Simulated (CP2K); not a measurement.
# CH7FN2Si (SMILES N[SiH](N)CF): AM1

Aim: the vertical singlet–triplet gap of CH7FN2Si at AM1, from 2 runs. 

The results are computed with CP2K 2026.2.

## (1) Starting point

CH7FN2Si: 12 atoms, total charge 0, spin state singlet. SMILES: `N[SiH](N)CF`. Geometry: relaxed at GFN2-xTB. This is one conformer, not always the lowest.

Bond lengths: N1–Si2 1.728 Å, Si2–N3 1.721 Å, Si2–C4 1.924 Å, C4–F5 1.386 Å, N1–H6 1.008 Å, N1–H7 1.008 Å, Si2–H8 1.459 Å, N3–H9 1.006 Å, N3–H10 1.007 Å, C4–H11 1.094 Å, C4–H12 1.091 Å. Some angles: N1–Si2–N3 113.9°, N1–Si2–C4 113.7°, N3–Si2–C4 103.8°, Si2–C4–F5 110.0°, N1–Si2–H8 106.0°, N3–Si2–H8 108.8°, C4–Si2–H8 110.6°, Si2–N1–H6 119.7°, Si2–N1–H7 118.2°, Si2–N3–H9 118.0°.

## (2) The energy at AM1

Contents of job.inp:

```
&GLOBAL
 PROJECT job
 RUN_TYPE ENERGY
 PRINT_LEVEL MEDIUM
&END GLOBAL

&FORCE_EVAL
 METHOD QS
 &DFT
  # Quickstep
  &QS
   METHOD AM1
   EPS_DEFAULT 1.0E-10
   &SE
    &COULOMB
     CUTOFF [angstrom] 50
     RC_RANGE [angstrom] 0
    &END COULOMB
    &EXCHANGE
     CUTOFF [angstrom] 50
     RC_RANGE [angstrom] 0
    &END EXCHANGE
   &END SE
  &END QS
  # no periodic images
  &POISSON
   PERIODIC NONE
   POISSON_SOLVER ANALYTIC
  &END POISSON
  &SCF
   SCF_GUESS ATOMIC
   EPS_SCF 1.0E-07
   MAX_SCF 100
   ADDED_MOS 8
   &DIAGONALIZATION
    ALGORITHM STANDARD
   &END DIAGONALIZATION
   &MIXING
    METHOD DIRECT_P_MIXING
    ALPHA 0.4
   &END MIXING
  &END SCF
  # extra output
  &PRINT
   &MOMENTS
    PERIODIC F
    REFERENCE COM
    MAX_MOMENT 1
   &END MOMENTS
   &MO ON
    ENERGIES T
    OCCUPATION_NUMBERS T
    NDIGITS 6
    &EACH
     QS_SCF 0
    &END EACH
    ADD_LAST NUMERIC
   &END MO
   &HIRSHFELD OFF
   &END HIRSHFELD
  &END PRINT
 &END DFT
 # structure
 &SUBSYS
  # vacuum box
  &CELL
   ABC 11.6 11.4 11.9
   PERIODIC NONE
  &END CELL
  &COORD
   N     -0.823800     1.155350     1.082530
   Si     0.333870     0.450030     0.011650
   N      1.485590    -0.559180     0.796000
   C     -0.445340    -0.693550    -1.324990
   F     -1.523740    -0.058940    -1.921750
   H     -1.275970     0.581590     1.777660
   H     -1.491700     1.806300     0.699940
   H      1.035080     1.566200    -0.613620
   H      2.030440    -0.161960     1.542540
   H      1.267110    -1.519950     1.003500
   H     -0.839080    -1.630760    -0.920850
   H      0.247540    -0.935130    -2.132610
  &END COORD
  &TOPOLOGY
   &CENTER_COORDINATES
   &END CENTER_COORDINATES
  &END TOPOLOGY
 &END SUBSYS
&END FORCE_EVAL
```

Launch:

```console
$ OMP_NUM_THREADS=1 cp2k.psmp job.inp > job.out
```

The log of the run:

```text
CP2K| version string:                                       CP2K version 2026.2
[...]
 GLOBAL| Method name                                                        CP2K
[...]
 GLOBAL| Run type                                                         ENERGY
[...]
                             - Atoms:                                         12
[...]
                             - Spherical basis functions:                     27
[...]
 Number of electrons:                                                         32
[...]
     1 P_Mix/Diag. 0.40E+00    0.0     0.79157192       -36.8330174278 -3.68E+01
[...]
    19 DIIS/Diag.  0.33E-07    0.0     0.00000007       -44.4567672485 -2.06E-13
  *** SCF run converged in    19 steps ***
  Core-core repulsion energy [eV]:                           2386.48113229335604
  Core Hamiltonian energy [eV]:                             -1980.88385134652117
  Two-electron integral energy [eV]:                        -3230.65487913329616
  Electronic energy [eV]:                                   -3596.21129091316925
  Total energy [eV]:                                        -1209.73015861981321
  Atomic reference energy [eV]:                              1205.24424937876461
  Heat of formation [kcal/mol]:                              -103.44753281888998
[...]
 SE_DIPOLE| Moment [Debye]         -0.03263247       1.04663939      -1.87271376
 SE_DIPOLE| Derivative [a.u.]       0.00000000       0.00000000       0.00000000
 ENERGY| Total FORCE_EVAL ( QS ) energy [hartree]            -44.456767248474264
[...]
```

Wall time 0.47 s (1 thread of Arm Neoverse N1, shared host); peak memory 0.14 GiB.

## (3) The triplet

Contents of molecule.inp:

```
&FORCE_EVAL
    METHOD Quickstep
    &DFT
        MULTIPLICITY 3
        UKS T
        &QS
            METHOD AM1
            EPS_DEFAULT 1.0E-10
            &SE
                &COULOMB
                    CUTOFF [angstrom] 50
                    RC_RANGE [angstrom] 0
                &END COULOMB
                &EXCHANGE
                    CUTOFF [angstrom] 50
                    RC_RANGE [angstrom] 0
                &END EXCHANGE
            &END SE
        &END QS
        &POISSON
            PERIODIC NONE
            POISSON_SOLVER ANALYTIC
        &END POISSON
        &SCF
            SCF_GUESS ATOMIC
            EPS_SCF 1.0E-07
            MAX_SCF 100
            ADDED_MOS 8
            &DIAGONALIZATION
                ALGORITHM STANDARD
            &END DIAGONALIZATION
            &MIXING
                METHOD DIRECT_P_MIXING
                ALPHA 0.4
            &END MIXING
        &END SCF
        &PRINT
            &MOMENTS
                PERIODIC F
                REFERENCE COM
                MAX_MOMENT 1
            &END MOMENTS
            &MO ON
                ENERGIES T
                OCCUPATION_NUMBERS T
                NDIGITS 6
                &EACH
                    QS_SCF 0
                &END EACH
                ADD_LAST NUMERIC
            &END MO
            &HIRSHFELD OFF
            &END HIRSHFELD
        &END PRINT
    &END DFT
    &SUBSYS
        &CELL
            ABC 11.6 11.4 11.9
            PERIODIC NONE
        &END CELL
        &COORD
            N     -0.823800     1.155350     1.082530
            Si     0.333870     0.450030     0.011650
            N      1.485590    -0.559180     0.796000
            C     -0.445340    -0.693550    -1.324990
            F     -1.523740    -0.058940    -1.921750
            H     -1.275970     0.581590     1.777660
            H     -1.491700     1.806300     0.699940
            H      1.035080     1.566200    -0.613620
            H      2.030440    -0.161960     1.542540
            H      1.267110    -1.519950     1.003500
            H     -0.839080    -1.630760    -0.920850
            H      0.247540    -0.935130    -2.132610
        &END COORD
        &TOPOLOGY
            &CENTER_COORDINATES
            &END CENTER_COORDINATES
        &END TOPOLOGY
    &END SUBSYS
&END FORCE_EVAL

&GLOBAL
    PROJECT_NAME molecule
    RUN_TYPE ENERGY
    PRINT_LEVEL MEDIUM
&END GLOBAL
```

Launch:

```console
$ OMP_NUM_THREADS=1 cp2k.psmp molecule.inp > molecule.out
```

The log of the run:

```text
CP2K| version string:                                       CP2K version 2026.2
[...]
 GLOBAL| Method name                                                        CP2K
[...]
 GLOBAL| Run type                                                         ENERGY
[...]
                             - Atoms:                                         12
[...]
                             - Spherical basis functions:                     27
[...]
 Number of electrons:                                                         17
[...]
     1 P_Mix/Diag. 0.40E+00    0.0     0.40849177       -36.8330174278 -3.68E+01
[...]
    79 DIIS/Diag.  0.65E-07    0.0     0.00000010       -44.3036176608 -1.92E-13
  *** SCF run converged in    79 steps ***
  Core-core repulsion energy [eV]:                           2386.48113229335604
  Core Hamiltonian energy [eV]:                             -1960.77960805800080
  Two-electron integral energy [eV]:                        -3262.52854127590672
  Electronic energy [eV]:                                   -3592.04387869595439
  Total energy [eV]:                                        -1205.56274640259812
  Atomic reference energy [eV]:                              1205.24424937876461
  Heat of formation [kcal/mol]:                                -7.34471643435417
[...]
 SE_DIPOLE| Moment [Debye]          2.53227384      -0.31096139      -3.56476654
 SE_DIPOLE| Derivative [a.u.]       0.00000000       0.00000000       0.00000000
 ENERGY| Total FORCE_EVAL ( QS ) energy [hartree]            -44.303617660817004
[...]
```

Wall time 0.75 s (1 thread of Arm Neoverse N1, shared host); peak memory 0.14 GiB.

## (4) Summary of results

At AM1:

| quantity | value |
| --- | --- |
| singlet: total energy | -44.45677 Eh |
| singlet: dipole moment | 2.15 D |
| singlet: HOMO energy | -9.78 eV |
| singlet: LUMO energy | 1.37 eV |
| singlet: HOMO–LUMO gap | 11.15 eV |
| singlet: heat of formation | -103.4 kcal/mol |
| triplet: total energy | -44.30362 Eh |
| triplet: dipole moment | 4.38 D |
| triplet: HOMO energy (highest over α and β) | -5.34 eV |
| triplet: LUMO energy (lowest over α and β) | -2.35 eV |
| triplet: heat of formation | -7.3 kcal/mol |
| vertical energy of the triplet above the singlet | 4.167 eV |

**Reading.** At this shape the triplet lies 4.17 eV (402 kJ/mol) above the singlet. Mulliken charges (singlet) run from -0.71 on N1 to +1.34 on Si2.
